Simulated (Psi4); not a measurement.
# HF/3-21G run of CH3F3Si (methyltrifluorosilane)

Aim: the energy change on altering one bond length of CH3F3Si (methyltrifluorosilane) at HF/3-21G, from 2 runs. 

Program for the calculation: Psi4 1.11.

2 further runs of the same task are left out: 2 set aside as unsound or not needed.

**1. Starting point**

CH3F3Si has 8 atoms, charge 0, and is taken as a singlet. As SMILES, `C[Si](F)(F)F`. The coordinates come from a PBE0-D4/def2-TZVP relaxation.

Bond lengths: C1–Si2 1.828 Å, Si2–F3 1.579 Å, Si2–F4 1.579 Å, Si2–F5 1.579 Å, C1–H6 1.092 Å, C1–H7 1.092 Å, C1–H8 1.092 Å. Some angles: C1–Si2–F3 111.8°, C1–Si2–F4 111.8°, C1–Si2–F5 111.8°, F3–Si2–F4 107.1°, F3–Si2–F5 107.1°, F4–Si2–F5 107.1°, Si2–C1–H6 110.5°, Si2–C1–H7 110.5°, Si2–C1–H8 110.5°, H6–C1–H7 108.4°.

**2. Energy and forces at HF/3-21G**

job.dat reads:

```
memory 1600 MB

molecule m {
  0 1
  C
  Si 1 r2
  F 2 r3 1 a3
  F 2 r4 3 a4 1 d4
  F 2 r5 3 a5 4 d5
  H 1 r6 2 a6 5 d6
  H 1 r7 6 a7 2 d7
  H 1 r8 7 a8 6 d8

  r2 = 1.827746
  r3 = 1.578835
  a3 = 111.75967
  r4 = 1.578877
  a4 = 107.09199
  d4 = -122.69471
  r5 = 1.578799
  a5 = 107.09501
  d5 = -114.60457
  r6 = 1.091836
  a6 = 110.50576
  d6 = 179.89983
  r7 = 1.091818
  a7 = 108.41558
  d7 = -121.23316
  r8 = 1.091775
  a8 = 108.42554
  d8 = 117.51919
  symmetry c1
}

set puream true
set e_convergence 1e-09
set d_convergence 1e-08
set scf_type pk

result, w = gradient("hf/3-21G", return_wfn=True)
oeprop(w, "QUADRUPOLE", "LOWDIN_CHARGES", "DIPOLE", title="HF")
```

The run is started by

```console
psi4 -i job.dat -o job.out -n 1
```

job.out (excerpt; [...] marks lines left out):

```text
[...]
  Running in c1 symmetry.
[...]
  Nuclear repulsion =  263.834405168248566
[...]
  Multiplicity = 1
[...]
  Nalpha       = 25
  Nbeta        = 25
[...]
    Number of basis functions: 55
[...]
   @RHF iter   1:  -623.63822362161829   -1.03868e+00   8.83358e-03 ADIIS/DIIS
[...]
   @RHF iter  10:  -623.73372593735326   -1.13687e-12   3.37146e-09 DIIS
[...]
    Orbital Energies [Eh]
    ---------------------
    Doubly Occupied:
       1A    -68.464290     2A    -26.168813     3A    -26.168103
       4A    -26.168083     5A    -11.193664     6A     -6.253075
       7A     -4.350871     8A     -4.350870     9A     -4.349690
      10A     -1.624195    11A     -1.589561    12A     -1.589532
      13A     -1.003679    14A     -0.794927    15A     -0.715171
      16A     -0.715167    17A     -0.703439    18A     -0.657289
      19A     -0.657285    20A     -0.641080    21A     -0.641065
      22A     -0.629759    23A     -0.594230    24A     -0.594195
      25A     -0.523585
[...]
  @RHF Final Energy:  -623.73372593735326
   => Energetics <=
    Nuclear Repulsion Energy =            263.8344051682485656
    One-Electron Energy =               -1392.8530271968315901
    Two-Electron Energy =                 505.2848960912297684
    Total Energy =                       -623.7337259373532561
[...]
  -Total Gradient:
     Atom            X                  Y                   Z
    ------   -----------------  -----------------  -----------------
       1        0.000000913967     0.000053419443     0.010382537832
       2       -0.000075357543    -0.000007283957     0.021973599958
       3        0.000001589838     0.020380350658    -0.011560638431
       4       -0.017615486551    -0.010176100775    -0.011553178427
       5        0.017677441179    -0.010205366207    -0.011578017409
       6        0.005163596726    -0.002976981134     0.000763837595
       7       -0.005139845299    -0.002995374008     0.000784290928
       8       -0.000012852315     0.005927335979     0.000787567955
[...]
 Multipole Moments:
 ------------------------------------------------------------------------------------
     Multipole            Electronic (a.u.)      Nuclear  (a.u.)        Total (a.u.)
 ------------------------------------------------------------------------------------
 L = 1.  Multiply by 2.5417464519 to convert [e a0] to [Debye]
 Dipole X            :          0.0000286           -0.0002503           -0.0002217
 Dipole Y            :          0.0001505           -0.0002747           -0.0001243
 Dipole Z            :          6.6874166           -7.8720238           -1.1846072
 Magnitude           :                                                    1.1846073
 L = 2.  Multiply by 1.3450342976 to convert [e a0^2] to [Debye ang]
 Quadrupole XX       :       -136.7658221          109.2699060          -27.4959161
 Quadrupole XY       :         -0.0006660            0.0005980           -0.0000680
[...]
```

Run time: 2.1 s. Hardware: 1 thread of Intel Xeon Platinum 8488C (Sapphire Rapids), shared host; peak memory 0.2 GiB.

**3. The distorted shape**

calc.py reads:

```python
import psi4

psi4.set_memory('1600 MB')
psi4.set_num_threads(1)
psi4.set_output_file('ch3f3si.out', False)

geom = psi4.geometry("""
C     -1.821778     0.368259     0.015521
Si    -0.313678     0.692459    -0.964879
F      1.973400    -0.547200     0.179200
F     -0.447078     0.147959    -2.440879
F     -0.002478     2.236959    -1.066279
H     -2.018678    -0.704241     0.071021
H     -1.706778     0.750859     1.031621
H     -2.686278     0.854659    -0.440579
symmetry c1
no_reorient
no_com
""")

psi4.set_options(dict(basis='3-21G', reference='rhf', puream=True, e_convergence=1e-09, d_convergence=1e-08, scf_type='pk'))

E, wfn = psi4.gradient("scf", molecule=geom, return_wfn=True)
psi4.oeprop(wfn, "LOWDIN_CHARGES", "DIPOLE", "WIBERG_LOWDIN_INDICES", title="SCF")
print('gradient / Eh bohr^-1')
print(E.np.round(6))
print(f'energy = {wfn.energy():.10f} Eh')
for k, v in sorted(psi4.core.scalar_variables().items()):
    print(f'{k:45s} {v:18.10f}')
```

The run is started by

```console
python calc.py
```

ch3f3si.out (excerpt; [...] marks lines left out):

```text
[...]
  Running in c1 symmetry.
[...]
  Nuclear repulsion =  231.088403406330514
[...]
  Multiplicity = 1
[...]
  Nalpha       = 25
  Nbeta        = 25
[...]
    Number of basis functions: 55
[...]
   @RHF iter   1:  -623.29039459916316   -1.24385e+00   1.15316e-02 ADIIS/DIIS
[...]
   @RHF iter  13:  -623.48618793044068   -8.75389e-12   5.82647e-09 DIIS
[...]
  @RHF Final Energy:  -623.48618793044068
   => Energetics <=
    Nuclear Repulsion Energy =            231.0884034063305137
    One-Electron Energy =               -1327.3214312645714017
    Two-Electron Energy =                 472.7468399278001243
    Total Energy =                       -623.4861879304406784
[...]
  -Total Gradient:
     Atom            X                  Y                   Z
    ------   -----------------  -----------------  -----------------
       1        0.002970274405     0.013882911406    -0.022052449122
       2       -0.039916048017     0.029784849777    -0.032209325958
       3        0.066594770823    -0.035626660738     0.032598013666
       4       -0.010750379913     0.010178462716     0.017063138214
       5       -0.016270417245    -0.015758623960     0.000040383212
       6        0.000315323190    -0.006195215904    -0.001138730975
       7        0.002332097407     0.003086265652     0.004969652318
       8       -0.005275620651     0.000648011049     0.000729318644
[...]
 Multipole Moments:
 ------------------------------------------------------------------------------------
     Multipole            Electronic (a.u.)      Nuclear  (a.u.)        Total (a.u.)
 ------------------------------------------------------------------------------------
 L = 1.  Multiply by 2.5417464519 to convert [e a0] to [Debye]
 Dipole X            :         12.6723854          -15.1542769           -2.4818916
 Dipole Y            :        -54.9475036           55.4534821            0.5059785
 Dipole Z            :         80.7345340          -80.7002610            0.0342731
 Magnitude           :                                                    2.5331748
[...]
```

The script printed:

```text
gradient / Eh bohr^-1
[[ 2.9700e-03  1.3883e-02 -2.2052e-02]
 [-3.9916e-02  2.9785e-02 -3.2209e-02]
 [ 6.6595e-02 -3.5627e-02  3.2598e-02]
 [-1.0750e-02  1.0178e-02  1.7063e-02]
 [-1.6270e-02 -1.5759e-02  4.0000e-05]
 [ 3.1500e-04 -6.1950e-03 -1.1390e-03]
 [ 2.3320e-03  3.0860e-03  4.9700e-03]
 [-5.2760e-03  6.4800e-04  7.2900e-04]]
energy = -623.4861879304 Eh
CURRENT ENERGY                                   -623.4861879304
CURRENT REFERENCE ENERGY                         -623.4861879304
DD SOLVATION ENERGY                                 0.0000000000
HF KINETIC ENERGY                                 621.7565251731
HF POTENTIAL ENERGY                             -1245.2427131036
HF TOTAL ENERGY                                  -623.4861879304
HF VIRIAL RATIO                                     2.0027818972
NUCLEAR REPULSION ENERGY                          231.0884034063
ONE-ELECTRON ENERGY                             -1327.3214312646
PCM POLARIZATION ENERGY                             0.0000000000
PE ENERGY                                           0.0000000000
SCF ITERATION ENERGY                             -623.4861879304
SCF ITERATIONS                                     13.0000000000
SCF TOTAL ENERGY                                 -623.4861879304
TWO-ELECTRON ENERGY                               472.7468399278
```

Wall time 1.9 s (1 thread of Intel Xeon Platinum 8488C (Sapphire Rapids), shared host); peak memory 0.2 GiB.

**4. Results**

At HF/3-21G:

| quantity | value |
| --- | --- |
| first shape: total energy | -623.73373 Eh |
| first shape: dipole moment | 3.01 D |
| first shape: HOMO energy | -14.25 eV |
| first shape: LUMO energy | 5.71 eV |
| first shape: HOMO–LUMO gap | 19.96 eV |
| first shape: largest force on an atom | 1.207 eV/Å |
| distorted shape: total energy | -623.48619 Eh |
| distorted shape: dipole moment | 6.44 D |
| distorted shape: HOMO energy | -10.32 eV |
| distorted shape: LUMO energy | -0.45 eV |
| distorted shape: HOMO–LUMO gap | 9.87 eV |
| distorted shape: largest force on an atom | 4.230 eV/Å |
| energy change with the Si2–F3 bond stretched from 1.579 to 2.842 Å | 6.736 eV |

**Reading.** One bond (distorted shape) is far stretched, which a spin-restricted single reference describes badly; a broken-symmetry solution may lie lower. With the Si2–F3 bond stretched from 1.579 to 2.842 Å the energy rises by 6.74 eV (650 kJ/mol). The first shape isn't relaxed at this level, so the change isn't measured from a minimum. A restricted reference can't describe the breaking bond well at this length. The largest force (first shape) is 1.21 eV/Å: the shape isn't a stationary point for this species at this level.
